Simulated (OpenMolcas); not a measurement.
**C7H13N (heptanenitrile) at HF/ANO-L-VDZP**

What is the vertical singlet–triplet gap of C7H13N (heptanenitrile) at HF/ANO-L-VDZP? 

Program for the calculation: OpenMolcas 26.06.

1 further run of the same task is left out (it didn't finish).

## Step 1: Starting point

The species is C7H13N (21 atoms), meant as a singlet with charge 0. As SMILES, `CCCCCCC#N`. The shape is that of a GFN2-xTB optimisation. This is one conformer, not always the lowest.

Some bond lengths: C1–C2 1.524 Å, C2–C3 1.527 Å, C3–C4 1.528 Å, C4–C5 1.529 Å, C5–C6 1.535 Å, C6–C7 1.440 Å, C7–N8 1.143 Å, C1–H9 1.087 Å, C1–H10 1.088 Å, C1–H11 1.088 Å, C2–H12 1.092 Å, C2–H13 1.092 Å, C3–H14 1.093 Å, C3–H15 1.092 Å, C4–H16 1.093 Å, C4–H17 1.093 Å. Some angles: C1–C2–C3 111.8°, C2–C3–C4 111.7°, C3–C4–C5 113.4°, C4–C5–C6 113.1°, C5–C6–C7 111.1°, C6–C7–N8 179.1°, C1–C2–H12 109.4°, C1–C2–H13 109.5°, C3–C2–H12 109.3°, C3–C2–H13 109.2°.

## Step 2: Energy and gradient at HF/ANO-L-VDZP

The input, job.input:

```
&GATEWAY
 Coord
 21
 bohr
 C     -1.77333789    -5.64455524     0.11774883
 C      0.02394283    -3.67925897    -0.97662936
 C     -0.78992442    -0.99320226    -0.30590887
 C      1.01391365     0.97577898    -1.40285709
 C      0.11166392     3.69458465    -1.02561106
 C      0.16956513     4.53645764     1.74990529
 C      2.70253513     4.46617872     2.74310755
 N      4.72444759     4.41065857     3.50134126
 H     -1.16732162    -7.54089541    -0.39058749
 H     -3.67901331    -5.35918770    -0.60010143
 H     -1.82857459    -5.51110278     2.16859301
 H      0.09057457    -3.87998568    -3.03027033
 H      1.92850330    -4.01064134    -0.25390360
 H     -2.69372900    -0.65977898    -1.03676044
 H     -0.86175291    -0.82257888     1.74954624
 H      1.21123886     0.63356848    -3.42960725
 H      2.88081189     0.75309366    -0.54957015
 H     -1.82007082     3.88612729    -1.72872146
 H      1.31564623     4.96155153    -2.12518600
 H     -1.02351346     3.31055451     2.90649327
 H     -0.53558618     6.47261433     1.91899798
 Basis
 ANO-L-VDZP
 Group
 NoSym

&SEWARD

&SCF
 PrOrbitals
 1 1

&ALASKA
```

Run with:

```
$ export MOLCAS_MEM=1860
$ pymolcas job.input > job.log
```

Standard output:

```text
--- Start Module: gateway ---
[...]
--- Stop Module: gateway /rc=_RC_ALL_IS_WELL_ ---
[...]
      Basis functions          177
[...]
--- Start Module: scf ---
[...]
       Convergence after  12 Iterations
[...]
::    Total SCF energy                               -327.1898195500
[...]
      Total spin, S                                     0.0000000000
[...]
      Total electronic charge=   62.000000
      Total            charge=   -0.000000
[...]
      Dipole Moment (debye):
      Origin of the operator (angstrom)=    0.3688    0.4487    0.2638
                   X= -3.7701E+00               Y= -3.4177E-01               Z= -1.9076E+00           Total=  4.2390E+00
      Quadrupole Moment (debye*angstrom):
[...]
--- Stop Module: scf /rc=_RC_ALL_IS_WELL_ ---
[...]
--- Start Module: alaska ---
[...]
 *              Molecular gradients               *
 **************************************************
  Irreducible representation: a
 ------------------------------------------------------------------------------------------
                              X                       Y                       Z
 ------------------------------------------------------------------------------------------
  C1               -2.71956935293183E-03    8.38077688757544E-04    1.76864393270604E-03
  C2                3.94574677566084E-03   -6.48795145036907E-04   -3.01277393026189E-03
  C3               -6.01420141272357E-03    1.66995299857686E-03    3.12107843445350E-03
  C4                3.13243413214903E-03   -1.16366249317412E-03   -1.80669291303115E-04
  C5               -2.41002028958515E-03    1.50248799776653E-03    3.06721127569842E-03
  C6                2.32431491790690E-02   -2.57395476053457E-03    9.17178136792418E-03
  C7               -4.09412847592208E-02   -9.31690519709427E-04   -1.96732685451982E-02
  N8                1.94311761992481E-02   -2.81743018197611E-04    7.31020576551522E-03
[...]
--- Stop Module: alaska /rc=_RC_ALL_IS_WELL_ ---
[...]
```

It took 13 min on 1 thread of Arm Neoverse V1, shared host; peak memory 1.8 GiB.

## Step 3: The triplet at the same level

The input, job.inp:

```
&GATEWAY
 COORD
 21
 bohr
 C     -1.77333789    -5.64455524     0.11774883
 C      0.02394283    -3.67925897    -0.97662936
 C     -0.78992442    -0.99320226    -0.30590887
 C      1.01391365     0.97577898    -1.40285709
 C      0.11166392     3.69458465    -1.02561106
 C      0.16956513     4.53645764     1.74990529
 C      2.70253513     4.46617872     2.74310755
 N      4.72444759     4.41065857     3.50134126
 H     -1.16732162    -7.54089541    -0.39058749
 H     -3.67901331    -5.35918770    -0.60010143
 H     -1.82857459    -5.51110278     2.16859301
 H      0.09057457    -3.87998568    -3.03027033
 H      1.92850330    -4.01064134    -0.25390360
 H     -2.69372900    -0.65977898    -1.03676044
 H     -0.86175291    -0.82257888     1.74954624
 H      1.21123886     0.63356848    -3.42960725
 H      2.88081189     0.75309366    -0.54957015
 H     -1.82007082     3.88612729    -1.72872146
 H      1.31564623     4.96155153    -2.12518600
 H     -1.02351346     3.31055451     2.90649327
 H     -0.53558618     6.47261433     1.91899798
 BASIS=ANO-L-VDZP
 GROUP=NoSym

&SEWARD

&SCF
 UHF
 SPIN=3
 PRORBITALS=1 1

&ALASKA
```

Run with:

```
$ export MOLCAS_MEM=1860
$ pymolcas job.inp > job.log
```

Standard output:

```text
--- Start Module: gateway ---
[...]
--- Stop Module: gateway /rc=_RC_ALL_IS_WELL_ ---
[...]
      Basis functions          177
[...]
--- Start Module: scf ---
[...]
       Convergence after  66 Iterations
[...]
::    Total SCF energy                               -326.9743242175
[...]
      Total spin, S                                     1.0065092693
[...]
      Total electronic charge=   62.000000
      Total            charge=   -0.000000
[...]
      Dipole Moment (debye):
      Origin of the operator (angstrom)=    0.3688    0.4487    0.2638
                   X= -2.9275E+00               Y= -2.9304E-01               Z= -1.4135E+00           Total=  3.2641E+00
      Quadrupole Moment (debye*angstrom):
[...]
--- Stop Module: scf /rc=_RC_ALL_IS_WELL_ ---
[...]
--- Start Module: alaska ---
[...]
 *              Molecular gradients               *
 **************************************************
  Irreducible representation: a
 ------------------------------------------------------------------------------------------
                              X                       Y                       Z
 ------------------------------------------------------------------------------------------
  C1               -2.80852461966941E-03    9.15977446196869E-04    1.82271260826627E-03
  C2                4.24119350854379E-03   -7.13227423700058E-04   -3.04421681054312E-03
  C3               -6.48709202136066E-03    1.98805494285237E-03    3.09908485236535E-03
  C4                4.66947007535379E-03   -2.65655781308247E-03    2.52063290658633E-04
  C5                4.15445352451504E-03    2.12122658244818E-03    7.09456742040260E-03
  C6                4.67635687697143E-03   -7.17551673869554E-04    6.42139091267180E-03
  C7                2.99284281311467E-01   -9.35735926197756E-03    9.62290038067586E-02
  N8               -3.15425776401909E-01    9.46938075596893E-03   -1.14916826088924E-01
[...]
--- Stop Module: alaska /rc=_RC_ALL_IS_WELL_ ---
[...]
```

It took 17 min on 1 thread of Arm Neoverse V1, shared host; peak memory 1.7 GiB.

## Step 4: Results

At HF/ANO-L-VDZP:

| quantity | value |
| --- | --- |
| singlet: total energy | -327.18982 Eh |
| singlet: dipole moment | 4.24 D |
| singlet: HOMO energy | -12.28 eV |
| singlet: LUMO energy | 2.49 eV |
| singlet: HOMO–LUMO gap | 14.77 eV |
| singlet: largest force on an atom | 2.336 eV/Å |
| triplet: total energy | -326.97432 Eh |
| triplet: dipole moment | 3.26 D |
| triplet: HOMO energy (highest over α and β) | -6.36 eV |
| triplet: LUMO energy (lowest over α and β) | 0.10 eV |
| triplet: ⟨S²⟩ | 2.020 |
| triplet: largest force on an atom | 17.270 eV/Å |
| vertical energy of the triplet above the singlet | 5.864 eV |

In words: At this shape the triplet lies 5.86 eV (566 kJ/mol) above the singlet. The largest force (singlet) is 2.34 eV/Å: the shape isn't a stationary point for this species at this level. Mulliken charges (singlet) run from -0.26 on N8 to +0.18 on C7.
